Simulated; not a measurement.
# MgTe4: what a guessed cell relaxes into, part 2 of 3

Aim: relax a trial structure of MgTe4 and see where it ends.

DFT PBE, scalar-relativistic, plane waves, PAW. Earlier steps stand in the parts before.

## 3. Rough relaxation on the coarse mesh

input.yaml

```yaml
crystal:
  lattice:
    - [0.0, 5.59361513, 5.59361513]
    - [5.59361513, 0.0, 5.59361513]
    - [5.59361513, 5.59361513, 0.0]
  atoms:
    - { symbol: Mg, position: [0.5, 0.5, 0.5] }
    - { symbol: Mg, position: [0.0, 0.0, 0.0] }
    - { symbol: Te, position: [0.25325866, 0.74674134, 0.74674134] }
    - { symbol: Te, position: [0.74674134, 0.25325866, 0.25325866] }
    - { symbol: Te, position: [0.74674134, 0.25325866, 0.74674134] }
    - { symbol: Te, position: [0.25325866, 0.74674134, 0.25325866] }
    - { symbol: Te, position: [0.74674134, 0.74674134, 0.25325866] }
    - { symbol: Te, position: [0.25325866, 0.25325866, 0.74674134] }
    - { symbol: Te, position: [0.25, 0.25, 0.25] }
    - { symbol: Te, position: [0.75, 0.75, 0.75] }
basis:
  ecutwfc: 420
kpoints:
  mp_grid: { grid: [4, 4, 4] }
hamiltonian:
  xc: pbe
scf:
  occupations: { method: gaussian, width: 0.1 }
  lower_state_search: "off"
output:
  forces: true
  stress: true
  eigenvalues: true
relax:
  adjacent_minimum: "off"
  f_tol: 0.04
  max_steps: 70
  cell: { stress_tol: 0.4 }
```

Launch:

```console
> dft run input.yaml --threads 1 --pin off --max-ram 2560MiB --backend cpu --events-out ev --progress --plain --runs-dir out
```

The log of the run:

```text
Warning: RAYON_NUM_THREADS=1 ignored (pool sized by the plan → 1); use --threads N
Engine: dft, x86_64-unknown-linux-gnu
Pseudopotentials: kind: paw
Pseudopotential: Mg, paw, valence charge 10, recommended cutoff 420 eV (normal), Mg.paw
Pseudopotential: Te, paw, valence charge 16, recommended cutoff 420 eV (normal), Te.paw
Functional definition: PBE
  parameter kappa = 0.804
  parameter beta = 0.06672455060314922
  exchange = pbe_x(kappa = kappa, mu = beta*pi^2/3)
  correlation = pbe_c(beta = beta)
Crystal: 10 atoms, lattice volume = 350.032 Å³
Basis set: ecut = 420 eV, 6855 PW (Γ), exchange–correlation on 108×108×108 points (8 copies of the dense FFT grid, shifted against one another)
Bands: 89, of which v1, the nominal top of the filled ones, is band 74 counted from 1 (73 counted from 0)
Symmetry: 48 space group operations
Space group: Fm-3m (ITA 225), of the structure as read, at distance tolerance 7.0e-5 Å
k-points: 8 of 64
Non-local potential: Mg, projectors of the file, l = 0: 3, l = 1: 2, l = 2: 1
Non-local potential: Te, projectors of the file, l = 0: 2, l = 1: 2, l = 2: 2, l = 3: 2
PAW form: soft (Blöchl's): semilocal exchange-correlation on the pseudo side does not see the compensation charge
PAW one-centre angular grid: Mg, 110 points (default); XC on 64 Gauss nodes
PAW one-centre angular grid: Te, 590 points (default); XC on 64 Gauss nodes
Initial density: superposition of atomic densities (neutral atoms: chi_scale 0, normalization atom), corrected by the library's trained network
Initial wavefunctions: pseudopotential atomic-orbital guess
Functional: x = pbe(κ = 0.804, μ = 0.2195149727645171), c = pbe(β = 0.06672455060314922)
SCF iter   1: F=—  HF=-59684.210053 eV  |F-HF|=—  |Δ(HF+E_count)|=         —  Δρ=3.87e-3  dr2=2.29e-1  ethr=1.77e-3  ⟨swp⟩=10.4  Hψ=2994  notcnv=0  defer=6
preconditioner: auto → LDOS  [metal: Δε(μ)=0.065 eV  Ē_g=7.906 eV  σ=0.100 eV  W_gap=0.33  n_scr=64 (ndim 8)  ℏωp=14.3 eV  f_vac=0.011  D(μ)=6.36/eV (n_scr^D=26)  β→1.0]
SCF iter   2: F=—  HF=-59684.186832 eV  |F-HF|=—  |Δ(HF+E_count)|=   2.32e-2  Δρ=1.07e-3  dr2=1.84e-2  ethr=1.55e-4  ⟨swp⟩=1.8  Hψ=841  notcnv=0  defer=18
SCF iter   3: F=—  HF=-59684.184187 eV  |F-HF|=—  |Δ(HF+E_count)|=   2.65e-3  Δρ=1.83e-4  dr2=3.52e-4  ethr=1.24e-5  ⟨swp⟩=2.0  Hψ=1165  notcnv=0  defer=18
SCF iter   4: F=—  HF=-59684.184157 eV  |F-HF|=—  |Δ(HF+E_count)|=   2.96e-5  Δρ=5.48e-5  dr2=1.46e-5  ethr=2.38e-7  ⟨swp⟩=2.1  Hψ=954  notcnv=0  defer=18
SCF iter   5: F=—  HF=-59684.184164 eV  |F-HF|=—  |Δ(HF+E_count)|=   6.36e-6  Δρ=2.24e-5  dr2=6.45e-6  ethr=9.85e-9  ⟨swp⟩=2.5  Hψ=1214  notcnv=0  defer=18
SCF iter   6: F=—  HF=-59684.184163 eV  |F-HF|=—  |Δ(HF+E_count)|=   3.60e-7  Δρ=7.10e-6  dr2=2.18e-7  ethr=4.36e-9  ⟨swp⟩=3.0  Hψ=1297  notcnv=0  defer=18
SCF iter   7: F=-59684.184163 eV  HF=-59684.184163 eV  |F-HF|=7.89e-9  |Δ(HF+E_count)|=   1.45e-8  Δρ=2.15e-6  dr2=1.65e-8  ethr=6.76e-11  ⟨swp⟩=12.5  Hψ=3838  notcnv=0
SCF 1 converged in 7 iterations: F = -59684.184163 eV  dr2 = 1.65e-8
relax step   1: F+E_penalty+E_count = -59684.18416317 eV  Δ(F+E_penalty+E_count) = +0.000e0 eV  max|allowed force component| = 2.391e-1 eV/Å  Δτ_max = 0.0000 Å  P = -2.681 GPa  Ω = 350.032 Å³  (7 SCF iters, dr2 threshold 1.00e-7 eV, accepted)
Crystal: 10 atoms, lattice volume = 324.972 Å³
Basis set: ecut = 420 eV, 6375 PW (Γ), exchange–correlation on 108×108×108 points (8 copies of the dense FFT grid, shifted against one another)
Initial density: handed on by an earlier stage of this run
Initial wavefunctions: those handed on with the density
iter 1 solved again at ethr=1.01e-4 eV; its pass at ethr=3.10e-3 eV (dr2=1.50e-1 eV) is discarded
SCF iter   1: F=—  HF=-59684.535849 eV  |F-HF|=—  |Δ(HF+E_count)|=         —  Δρ=3.24e-3  dr2=1.53e-1  ethr=1.01e-4  ⟨swp⟩=2.5  Hψ=3322  notcnv=0
preconditioner: auto → Resta (q_TF=auto, 2.393 Å⁻¹)  ε∞=4.3  [insulator: Δε(μ)=0.117 eV  Ē_g=8.135 eV  σ=0.100 eV  W_gap=0.56  n_scr=64 (ndim 8)  ℏωp=14.9 eV  f_vac=0.006  D(μ)=4.87/eV (n_scr^D=26)  ε∞_Penn≈4.3]
SCF iter   2: F=—  HF=-59684.508622 eV  |F-HF|=—  |Δ(HF+E_count)|=   2.72e-2  Δρ=1.75e-3  dr2=4.33e-2  ethr=1.01e-4  ⟨swp⟩=2.1  Hψ=781  notcnv=0
SCF iter   3: F=—  HF=-59684.498301 eV  |F-HF|=—  |Δ(HF+E_count)|=   1.03e-2  Δρ=2.72e-4  dr2=4.54e-4  ethr=2.93e-5  ⟨swp⟩=2.2  Hψ=997  notcnv=0
SCF iter   4: F=—  HF=-59684.498258 eV  |F-HF|=—  |Δ(HF+E_count)|=   4.31e-5  Δρ=9.44e-5  dr2=4.68e-5  ethr=3.07e-7  ⟨swp⟩=2.0  Hψ=1284  notcnv=0
SCF iter   5: F=—  HF=-59684.498250 eV  |F-HF|=—  |Δ(HF+E_count)|=   7.62e-6  Δρ=2.27e-5  dr2=3.27e-6  ethr=3.16e-8  ⟨swp⟩=2.0  Hψ=1297  notcnv=0
SCF iter   6: F=-59684.498250 eV  HF=-59684.498250 eV  |F-HF|=1.88e-7  |Δ(HF+E_count)|=   7.27e-8  Δρ=6.33e-6  dr2=1.77e-7  ethr=6.76e-10  ⟨swp⟩=10.2  Hψ=3485  notcnv=0
SCF 2 converged in 6 iterations: F = -59684.498250 eV  dr2 = 1.77e-7
relax step   2: F+E_penalty+E_count = -59684.49825004 eV  Δ(F+E_penalty+E_count) = -3.141e-1 eV  max|allowed force component| = 8.181e-3 eV/Å  Δτ_max = 0.0374 Å  P = -0.769 GPa  Ω = 324.972 Å³  energy of the carried Pulay correction = +2.838e-3 eV  (6 SCF iters, dr2 threshold 1.00e-6 eV, accepted)
Crystal: 10 atoms, lattice volume = 315.547 Å³
Basis set: ecut = 420 eV, 6183 PW (Γ), exchange–correlation on 108×108×108 points (8 copies of the dense FFT grid, shifted against one another)
iter 1 solved again at ethr=1.49e-5 eV; its pass at ethr=3.10e-3 eV (dr2=2.20e-2 eV) is discarded
SCF iter   1: F=—  HF=-59684.521230 eV  |F-HF|=—  |Δ(HF+E_count)|=         —  Δρ=1.20e-3  dr2=2.24e-2  ethr=1.49e-5  ⟨swp⟩=2.1  Hψ=3156  notcnv=0
preconditioner: auto → Resta (q_TF=auto, 2.405 Å⁻¹)  ε∞=4.3  [insulator: Δε(μ)=0.118 eV  Ē_g=8.241 eV  σ=0.100 eV  W_gap=0.54  n_scr=64 (ndim 8)  ℏωp=15.1 eV  f_vac=0.005  D(μ)=4.78/eV (n_scr^D=26)  ε∞_Penn≈4.3]
SCF iter   2: F=—  HF=-59684.517214 eV  |F-HF|=—  |Δ(HF+E_count)|=   4.02e-3  Δρ=6.54e-4  dr2=6.55e-3  ethr=1.49e-5  ⟨swp⟩=1.0  Hψ=712  notcnv=0
preconditioner: auto → Kerker (q_TF=auto, 2.405 Å⁻¹)  [metal: Δε(μ)=0.104 eV  Ē_g=8.242 eV  σ=0.100 eV  W_gap=0.49  n_scr=64 (ndim 8)  ℏωp=15.1 eV  f_vac=0.005  D(μ)=4.91/eV (n_scr^D=26)]
SCF iter   3: F=—  HF=-59684.515661 eV  |F-HF|=—  |Δ(HF+E_count)|=   1.55e-3  Δρ=1.09e-4  dr2=5.82e-5  ethr=4.43e-6  ⟨swp⟩=2.0  Hψ=890  notcnv=0
SCF iter   4: F=—  HF=-59684.515660 eV  |F-HF|=—  |Δ(HF+E_count)|=   1.75e-6  Δρ=5.37e-5  dr2=1.29e-5  ethr=3.93e-8  ⟨swp⟩=2.2  Hψ=1219  notcnv=0
SCF iter   5: F=—  HF=-59684.515662 eV  |F-HF|=—  |Δ(HF+E_count)|=   2.16e-6  Δρ=1.20e-5  dr2=1.01e-6  ethr=8.70e-9  ⟨swp⟩=2.0  Hψ=1302  notcnv=0
SCF iter   6: F=-59684.515662 eV  HF=-59684.515662 eV  |F-HF|=8.56e-8  |Δ(HF+E_count)|=   2.20e-7  Δρ=4.79e-6  dr2=1.25e-7  ethr=6.76e-10  ⟨swp⟩=10.2  Hψ=3437  notcnv=0
SCF 3 converged in 6 iterations: F = -59684.515662 eV  dr2 = 1.25e-7
relax step   3: F+E_penalty+E_count = -59684.51566209 eV  Δ(F+E_penalty+E_count) = -1.741e-2 eV  max|allowed force component| = 3.131e-2 eV/Å  Δτ_max = 0.0042 Å  P = +0.235 GPa  Ω = 315.547 Å³  energy of the carried Pulay correction = +3.960e-3 eV  (6 SCF iters, dr2 threshold 1.00e-6 eV, accepted)
Initial wavefunctions: pseudopotential atomic-orbital guess (no wavefunctions were taken with the density)
iter 1 solved again at ethr=1.48e-7 eV; its pass at ethr=3.10e-3 eV (dr2=2.20e-4 eV) is discarded
SCF iter   1: F=—  HF=-59684.511734 eV  |F-HF|=—  |Δ(HF+E_count)|=         —  Δρ=7.91e-5  dr2=2.92e-6  ethr=1.48e-7  ⟨swp⟩=4.0  Hψ=5294  notcnv=0
preconditioner: auto → Kerker (q_TF=auto, 2.405 Å⁻¹)  [metal: Δε(μ)=0.090 eV  Ē_g=8.244 eV  σ=0.100 eV  W_gap=0.43  n_scr=64 (ndim 8)  ℏωp=15.1 eV  f_vac=0.006  D(μ)=5.03/eV (n_scr^D=26)]
SCF iter   2: F=—  HF=-59684.511716 eV  |F-HF|=—  |Δ(HF+E_count)|=   1.75e-5  Δρ=3.99e-5  dr2=7.69e-7  ethr=1.97e-9  ⟨swp⟩=2.0  Hψ=1242  notcnv=0
SCF iter   3: F=—  HF=-59684.511718 eV  |F-HF|=—  |Δ(HF+E_count)|=   1.89e-6  Δρ=9.22e-6  dr2=9.19e-8  ethr=5.20e-10  ⟨swp⟩=2.0  Hψ=1238  notcnv=0
SCF iter   4: F=-59684.511718 eV  HF=-59684.511718 eV  |F-HF|=4.16e-9  |Δ(HF+E_count)|=   9.15e-8  Δρ=1.19e-6  dr2=5.89e-9  ethr=4.32e-12  ⟨swp⟩=6.2  Hψ=3346  notcnv=0
SCF 4 converged in 4 iterations: F = -59684.511718 eV  dr2 = 5.89e-9
relax step   4: F+E_penalty+E_count = -59684.51171826 eV  Δ(F+E_penalty+E_count) = +3.944e-3 eV  max|allowed force component| = 3.128e-2 eV/Å  Δτ_max = 0.0000 Å  P = +0.232 GPa  Ω = 315.547 Å³  stress off target by 2.32e-1 GPa  SCF on the basis re-selected at this cell (its energy is not comparable with the rows above)  (4 SCF iters)
basis re-selected at this cell: Δ(F+E_penalty+E_count) = +3.944e-3 eV, ΔP = -0.003 GPa vs the last step (what re-selecting the basis moved, of the pressure what is left beyond the Pulay correction that the steps carried, after the strain that the cell walked since its last selection, with what the two solves' SCF thresholds leave and, on support functions, any second-order correction that the steps lacked; it is no measure of the basis error at this ecutwfc). This SCF's stress stands 2.32e-1 GPa from its target on what of the cell is left free (relax.cell.stress_tol is 4.00e-1 GPa) and its largest allowed force component is 3.13e-2 eV/Å (relax.f_tol is 4.00e-2 eV/Å): within both
SCF converged after 4 iterations
Free energy (F): -59684.511718 eV
Harris-Foulkes:  -59684.511718 eV  (|F-HF|=4.16e-9)
Internal energy: -59684.486586 eV  (E = F + TS)
E sigma→0 (E₀):  -59684.499152 eV
Entropy (-TS):   -0.025133 eV (-2.513 meV/atom)
Fermi energy:    7.550760 eV
--- Per-component energies (eV) ---
  E_band       = -2853.121818
  E_kinetic    = 1588.709086
  E_local      = -13555.851035  (includes V_loc(G=0)·N_el)
  E_nonlocal   = -2292.177252
  E_hartree    = 7699.179596
  E_xc         = -1046.584748
  E_vxc        = -900.131623  (∫ρ·V_xc dr)
  E_paw        = -37881.210421  (= ΣΔE_a)
  E_vpaw       = -3092.030410  (= ΣTr[D̂ρ^β])
  E_aug_tail   = -0.001394  (compensation charges beyond the density's cutoff)
  E_ewald      = -14196.550418
  E_smearing   = -0.025133  (= −TS)
  E_closure    = 0.000000  (closes the sum)
  Σ components = -59684.511718   (vs F -59684.511718, Δ=0.00e0)
--- Forces (eV/Å), atoms counted from 1 ---
  atom   1  Mg     0.00000000    -0.00000000     0.00000000
  atom   2  Mg    -0.00000000    -0.00000000     0.00000000
  atom   3  Te     0.03128255     0.00000000     0.00000000
  atom   4  Te    -0.03128255    -0.00000000    -0.00000000
  atom   5  Te     0.00000000     0.03128255     0.00000000
  atom   6  Te    -0.00000000    -0.03128255    -0.00000000
  atom   7  Te     0.00000000     0.00000000     0.03128255
  atom   8  Te    -0.00000000    -0.00000000    -0.03128255
  atom   9  Te    -0.00000000    -0.00000000    -0.00000000
  atom  10  Te     0.00000000     0.00000000     0.00000000
  max |Σ_I F_I| component: 4.86e-17 eV/Å
--- Stress (GPa, compression-positive) ---
        0.232107       0.000000       0.000000
        0.000000       0.232107       0.000000
        0.000000       0.000000       0.232107
  P = ⅓ Tr σ = 0.2321 GPa (2.321 kbar)
--- Band table (eV; the first three rows and the last of 8) ---
  k-point 0: bands = ["-67.7253", "-67.7104", "-34.4834", "-34.4834", "-34.4834", "-34.4686", "-34.4686", "-34.4686", "-29.3122", "-29.3122", "-29.3122", "-29.3122", "-29.3112", "-29.3112", "-29.3112", "-29.3112", "-29.3112", "-29.3112", "-28.9753", "-28.9753", "-28.9744", "-28.9737", "-28.9737", "-28.9737", "-28.9726", "-28.9726", "-28.9726", "-28.9718", "-28.9718", "-28.9702", "-28.8910", "-28.8910", "-28.8910", "-28.8867", "-28.8867", "-28.8867", "-28.8845", "-28.8845", "-28.8845", "-28.8800", "-28.8800", "-28.8800", "-28.8797", "-28.8738", "-28.8738", "-28.8734", "-28.8734", "-28.8734", "-4.4727", "-2.8982", "-2.8982", "-2.8982", "-2.7051", "-2.2963", "-2.2854", "-2.2854", "1.7737", "3.5099", "3.5099", "3.5099", "3.5523", "3.5523", "3.5523", "6.3757", "6.3757", "6.3757", "7.0209", "7.0209", "7.0209", "7.3664", "7.3664", "8.3788", "8.3788", "8.3788", "8.5495", "8.5495", "8.5495", "9.0532", "9.0532", "9.0532", "9.4831", "11.9403", "11.9403", "11.9403", "11.9743", "11.9743", "12.4307", "12.4307", "12.4307"]
  k-point 1: bands = ["-67.7253", "-67.7104", "-34.4834", "-34.4834", "-34.4834", "-34.4686", "-34.4686", "-34.4686", "-29.3122", "-29.3122", "-29.3122", "-29.3122", "-29.3112", "-29.3112", "-29.3112", "-29.3112", "-29.3112", "-29.3112", "-28.9751", "-28.9751", "-28.9741", "-28.9740", "-28.9740", "-28.9732", "-28.9729", "-28.9725", "-28.9725", "-28.9719", "-28.9719", "-28.9707", "-28.8904", "-28.8902", "-28.8902", "-28.8873", "-28.8864", "-28.8864", "-28.8847", "-28.8847", "-28.8838", "-28.8809", "-28.8809", "-28.8807", "-28.8788", "-28.8744", "-28.8738", "-28.8738", "-28.8735", "-28.8735", "-4.2996", "-3.2048", "-2.8288", "-2.8288", "-2.6850", "-2.4012", "-2.4012", "-2.3834", "2.1827", "3.5608", "3.8088", "3.8088", "3.8826", "3.8826", "4.1510", "5.9076", "6.0845", "6.0845", "6.7833", "6.7833", "6.8586", "6.8586", "7.1957", "7.5640", "7.8380", "7.9676", "7.9676", "8.2557", "8.4388", "8.4388", "8.9147", "8.9147", "10.2169", "12.1424", "12.2246", "12.2246", "12.7381", "13.1232", "13.1232", "13.4183", "13.4183"]
  k-point 2: bands = ["-67.7253", "-67.7104", "-34.4834", "-34.4834", "-34.4834", "-34.4686", "-34.4686", "-34.4686", "-29.3122", "-29.3122", "-29.3122", "-29.3122", "-29.3112", "-29.3112", "-29.3112", "-29.3112", "-29.3112", "-29.3112", "-28.9745", "-28.9745", "-28.9745", "-28.9745", "-28.9735", "-28.9735", "-28.9722", "-28.9722", "-28.9722", "-28.9722", "-28.9720", "-28.9719", "-28.8888", "-28.8888", "-28.8881", "-28.8881", "-28.8880", "-28.8880", "-28.8831", "-28.8831", "-28.8830", "-28.8830", "-28.8823", "-28.8822", "-28.8767", "-28.8766", "-28.8737", "-28.8737", "-28.8737", "-28.8737", "-3.8248", "-3.8153", "-2.6404", "-2.6404", "-2.6343", "-2.6343", "-2.5586", "-2.5556", "3.0351", "3.0370", "4.3196", "4.3196", "4.3231", "4.3231", "5.6790", "5.6910", "5.7156", "5.7156", "5.7243", "5.7243", "6.3638", "6.3658", "7.2792", "7.2792", "7.2812", "7.2812", "7.6659", "7.6752", "8.6306", "8.6306", "8.6337", "8.6337", "11.2315", "11.2409", "13.0014", "13.0014", "13.0079", "13.0079", "13.9505", "13.9512", "14.8967"]
  k-point 7: bands = ["-67.7253", "-67.7104", "-34.4834", "-34.4834", "-34.4834", "-34.4686", "-34.4686", "-34.4686", "-29.3122", "-29.3122", "-29.3122", "-29.3122", "-29.3112", "-29.3112", "-29.3111", "-29.3111", "-29.3111", "-29.3111", "-28.9749", "-28.9748", "-28.9737", "-28.9737", "-28.9733", "-28.9732", "-28.9727", "-28.9727", "-28.9724", "-28.9724", "-28.9720", "-28.9720", "-28.8895", "-28.8895", "-28.8856", "-28.8856", "-28.8856", "-28.8856", "-28.8855", "-28.8855", "-28.8855", "-28.8855", "-28.8816", "-28.8816", "-28.8768", "-28.8767", "-28.8737", "-28.8737", "-28.8737", "-28.8737", "-3.5295", "-3.5150", "-3.2995", "-3.2995", "-2.4875", "-2.4846", "-2.4249", "-2.4249", "3.5549", "3.5612", "4.4719", "4.4719", "4.7701", "4.7701", "5.3322", "5.3348", "5.3965", "5.4089", "5.6558", "5.6558", "6.4775", "6.4829", "6.8089", "6.8089", "7.2427", "7.2512", "7.3924", "7.3924", "7.9964", "8.0016", "8.2735", "8.2735", "12.6305", "12.6420", "13.3894", "13.3894", "13.8589", "13.8589", "14.2819", "14.2819", "14.7322"]
--- Relaxed structure (3 steps of the walk, 3 accepted, 1 SCFs on fresh bases) ---
  F+E_penalty+E_count = -59684.51171826 eV   max|allowed force component| = 3.128e-2 eV/Å   (the final SCF, on the basis selected at the relaxed cell)
  cell:  # Å, volume = 315.5474 Å³
    - [7.93290709320683e-34, 5.403538196294506, 5.403538196294506]
    - [5.403538196294506, 1.1689499980154609e-33, 5.403538196294506]
    - [5.403538196294506, 5.403538196294506, 7.389533435011323e-34]
  atoms:
    - { symbol: Mg, position: [0.49999999999999994, 0.49999999999999994, 0.49999999999999994] }
    - { symbol: Mg, position: [-3.8765705086524423e-19, -2.1708794848453633e-19, 2.4810051255375613e-19] }
    - { symbol: Te, position: [0.2502894163396907, 0.7497105836603092, 0.7497105836603091] }
    - { symbol: Te, position: [0.7497105836603091, 0.2502894163396908, 0.25028941633969076] }
    - { symbol: Te, position: [0.7497105836603092, 0.2502894163396907, 0.7497105836603091] }
    - { symbol: Te, position: [0.2502894163396908, 0.7497105836603091, 0.25028941633969076] }
    - { symbol: Te, position: [0.7497105836603092, 0.7497105836603092, 0.2502894163396907] }
    - { symbol: Te, position: [0.2502894163396908, 0.2502894163396908, 0.7497105836603091] }
    - { symbol: Te, position: [0.24999999999999997, 0.24999999999999997, 0.24999999999999997] }
    - { symbol: Te, position: [0.7499999999999998, 0.7499999999999998, 0.7499999999999998] }
```

Wall time 1.8 min (1 thread of Intel Xeon at 2.50GHz (Skylake/Cascade Lake), shared host); peak memory 0.69 GiB.

The steps of the relaxation:

```
step  energy from step 1 (eV/cell)  largest force component (eV/Å)  pressure (GPa)  volume (Å³)
   1                        0.0000                          0.2391           -2.68       350.03
   2                       -0.3141                          0.0082           -0.77       324.97
   3                       -0.3315                          0.0313            0.23       315.55
   4                       -0.3276                          0.0313            0.23       315.55
```

Step 1 is the start. Step 4 repeats the geometry before it on a plane-wave basis chosen anew for that cell, so its energy need not be comparable with the rows above.

Lengths and angles in the start's conventional setting:

|  | before | after | change |
| --- | --- | --- | --- |
| a (Å) | 11.187 | 10.807 | -3.4 % |
| b (Å) | 11.187 | 10.807 | -3.4 % |
| c (Å) | 11.187 | 10.807 | -3.4 % |
| volume (Å³/atom) | 35.00 | 31.55 | -9.9 % |
| shortest distance (Å) | 2.760 | 2.699 | -2.2 % |
| space group (0.01 Å) | Fm-3m | Pm-3m | changed |

The run keeps the 48 symmetry operations of the start, so it could not have lowered the symmetry.

(Continued in part 3 of 3.)
